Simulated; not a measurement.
# U-wB97M-V/6-311G(d,p) run of NH (imidogen)

What is the electronic atomisation energy of NH (imidogen) at U-wB97M-V/6-311G**? 

The calculation is run with an electronic-structure code.

56 further runs of the same task are left out: 56 set aside as unsound or not needed.

**1. The molecule**

The species is NH (2 atoms), meant as a triplet with charge 0. As SMILES, `[NH]`. Geometry: the measured bond length.

Bond lengths: N1–H2 1.036 Å.

**2. The energy at U-wB97M-V/6-311G(d,p)**

Contents of job.yaml:

```yaml
crystal:
  periodic: [false, false, false]
  atoms:
    - symbol: N
      position_ang: [0.000000, 0.000000, 0.000000]
    - symbol: H
      position_ang: [0.000000, 0.000000, 1.036210]
basis:
  gaussian:
    orbitals: 6-311G_st__st_.json
total_charge: 0
magnetization:
  spin_polarized: true
  initial_magnetization: 2
hamiltonian:
  xc: {name: wB97M-V}
accuracy: high
```

The basis set 6-311G** is read from a file made from the Basis Set Exchange's data (not shown).

Launch:

```sh
$ dft run job.yaml --threads 1 --pin off --max-ram 2610MiB --events-out events.jsonl --progress --plain --runs-dir runs
```

The log of the run:

```text
Warning: RAYON_NUM_THREADS=1 ignored (pool sized by the plan → 1); use --threads N
Functional definition: wB97M-V
  name "wB97M-V"
  parameter omega = 0.3/bohr
  parameter cx = 0.15
  parameter cx01 = 1.007
  parameter cx10 = 0.259
  parameter css00 = 0.443
  parameter css04 = -1.437
  parameter css10 = -4.535
  parameter css20 = -3.390
  parameter css43 = 4.278
  parameter cos00 = 1.000
  parameter cos10 = 1.358
  parameter cos20 = 2.924
  parameter cos21 = -8.812
  parameter cos60 = -1.390
  parameter cos61 = 9.142
  parameter b = 6.0
  parameter c = 0.01
  gx(w, u) = 1 - cx + cx01*u + cx10*w
  gss(w, u) = css00 + css04*u^4 + css10*w + css20*w^2 + css43*w^4*u^3
  gos(w, u) = cos00 + cos10*w + (cos20 + cos21*u)*w^2 + (cos60 + cos61*u)*w^6
  exchange = spin_sum(e_x_unif_sr(omega)*gx(b97_w, b97_u_x)) + cx*exact_x_sr(omega) + exact_x_lr(omega)
  correlation = spin_sum(e_c_pw_mod_same_spin*gss(b97_w, b97_u_same))
      + integral(e_c_pw_mod_opposite_spin*gos(b97_w_opposite, b97_u_opposite)) + vv10(b, c)
357 factors; integrals over basis functions are off by at most 3.4e-9 eV
110 factors; integrals over basis functions are off by at most 1.0e-9 eV
mean field evaluation 1: about -1502.0369 eV, gradient 9.5e0 eV
mean field evaluation 2: about -1502.3113 eV, gradient 5.1e0 eV
mean field evaluation 4: about -1502.4117 eV, gradient 1.0e-1 eV
mean field evaluation 8: about -1502.4111 eV, gradient 1.4e-3 eV
mean field evaluation 16: about -1502.4111 eV, gradient 2.7e-8 eV
mean field -1502.41111950 eV, -55.2125902709 hartree, gradient 2.3e-8 eV, S^2 2.005291; 0 other end points of the search recorded, 0 dependent functions left out
reference -1502.41112166 eV, -55.2125903502 hartree; 5, 3 occupied and 19, 21 virtual orbitals, 357 factors
Total energy: -1502.41112166 eV, -55.2125903502 hartree
```

It took 4.2 s on 1 thread of Arm Neoverse V1, shared host; peak memory 0.2 GiB.

**3. The H atom**

Contents of job.yaml:

```yaml
crystal:
  periodic: [false, false, false]
  atoms:
    - {symbol: H, position_ang: [0.000000, 0.000000, 0.000000]}
basis:
  gaussian:
    orbitals: 6-311G_st__st_.json
magnetization:
  spin_polarized: true
  initial_magnetization: 1
hamiltonian:
  xc: {name: wB97M-V}
accuracy: high
```

The basis set 6-311G** is read from a file made from the Basis Set Exchange's data (not shown).

Run the same way, it converges to -0.49411 Eh (log not shown).

**4. The N atom, same level**

Contents of input.yaml:

```yaml
crystal:
  periodic: [false, false, false]
  atoms:
    - {symbol: N, position_ang: [0.000000, 0.000000, 0.000000]}
basis:
  gaussian: {orbitals: 6-311G_st__st_.json}
magnetization: {spin_polarized: true, initial_magnetization: 3}
hamiltonian: {xc: {name: wB97M-V}}
accuracy: high
```

The basis set 6-311G** is read from a file made from the Basis Set Exchange's data (not shown).

Run the same way, it converges to -54.58657 Eh (log not shown).

**5. Results**

Level: U-wB97M-V/6-311G**.

```
                     quantity         value
       molecule: total energy  -55.21259 Eh
               molecule: ⟨S²⟩         2.005
         H atom: total energy   -0.49411 Eh
                 H atom: ⟨S²⟩         0.750
         N atom: total energy  -54.58657 Eh
                 N atom: ⟨S²⟩         3.752
electronic atomisation energy      3.589 eV
```

In words: Taking the molecule apart into free atoms costs 3.59 eV (346 kJ/mol), before zero-point energy and without spin-orbit coupling.
